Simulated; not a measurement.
# ZnO (h-MgO (five-fold) type): Wannier functions and tight-binding models, part 4 of 4

Aim: build maximally localised Wannier functions for ZnO (h-MgO (five-fold) type) from several sets of trial orbitals, and check spreads and centres, and how well the models interpolate the bands. Plan: PBE, anion s p, 6×6×4; PBE, anion s p, 12×12×6; PBE, anion p, 6×6×4; PBE, metal d and anion p, 6×6×4; PBE, metal d, 6×6×4; r2SCAN, anion s p, 6×6×4; r2SCAN, anion p, 6×6×4; r2SCAN, metal d, 6×6×4; HSE06, anion s p, 6×6×4 (level, trial orbitals, Wannier mesh).

Plane waves, PAW.

## Step 11: Comparison

| run | functions | total spread (Å²) | invariant part (Å²) | mean spread (Å²) | largest miss of a band (eV) | time |
| --- | --- | --- | --- | --- | --- | --- |
| PBE, anion s p, 6×6×4 | 8 | 11.892 | 11.147 | 1.486 | 0.79 | 1.7 s |
| PBE, anion s p, 12×12×6 | 8 | 13.499 | 12.793 | 1.687 | 0.81 | 4.5 s |
| PBE, anion p, 6×6×4 | 6 | 11.893 | 11.634 | 1.982 | 0.91 | 1.6 s |
| PBE, metal d and anion p, 6×6×4 | 16 | 9.558 | 9.277 | 0.597 | 0.08 | 2.3 s |
| PBE, metal d, 6×6×4 | 10 | 8.476 | 8.208 | 0.848 | 0.57 | 1.8 s |
| r2SCAN, anion s p, 6×6×4 | 8 | 11.530 | 10.804 | 1.441 | 0.75 | 3.3 s |
| r2SCAN, anion p, 6×6×4 | 6 | 11.504 | 11.272 | 1.917 | 0.97 | 3.2 s |
| r2SCAN, metal d, 6×6×4 | 10 | 8.329 | 8.069 | 0.833 | 0.54 | 3.5 s |
| HSE06, anion s p, 6×6×4 | 8 | 10.621 | 9.960 | 1.328 | not checked | 100 s |

## Step 12: Outcome

This closing draws on all 4 parts.

```
                                     quantity                                 value
          total spread, PBE, anion s p, 6×6×4             11.89 Å² over 8 functions
        total spread, PBE, anion s p, 12×12×6             13.50 Å² over 8 functions
            total spread, PBE, anion p, 6×6×4             11.89 Å² over 6 functions
total spread, PBE, metal d and anion p, 6×6×4             9.56 Å² over 16 functions
            total spread, PBE, metal d, 6×6×4             8.48 Å² over 10 functions
       total spread, r2SCAN, anion s p, 6×6×4             11.53 Å² over 8 functions
         total spread, r2SCAN, anion p, 6×6×4             11.50 Å² over 6 functions
         total spread, r2SCAN, metal d, 6×6×4             8.33 Å² over 10 functions
        total spread, HSE06, anion s p, 6×6×4             10.62 Å² over 8 functions
                     centres of the first set  0.25 to 0.41 Å from the nearest atom
```

**Reading.** With PBE, anion s p, 6×6×4 the 8 functions move off the atoms, with a mean spread of 1.49 Å²; 94 % of the total is gauge invariant. The total spread goes from 11.89 Å² on 6×6×4 to 13.50 Å² on 12×12×6: finite differences in k understate it on coarse meshes, while the largest miss of a band goes from 0.79 to 0.81 eV. On one set and mesh the functional gives 11.89 (PBE), 11.53 (r2SCAN), 10.62 (HSE06) Å².

Timing: 9 timed runs behind this (inputs of 4 atoms) took 1.6 s to 1.7 min of wall time each (median 3.2 s), on 4 threads of Arm Neoverse V1. Launch command: `dft run input.yaml --threads 4 --pin off --max-ram 3686MiB --backend cpu --events-out ev --progress --plain --runs-dir out`. The hosts were shared, and the program was a development build.
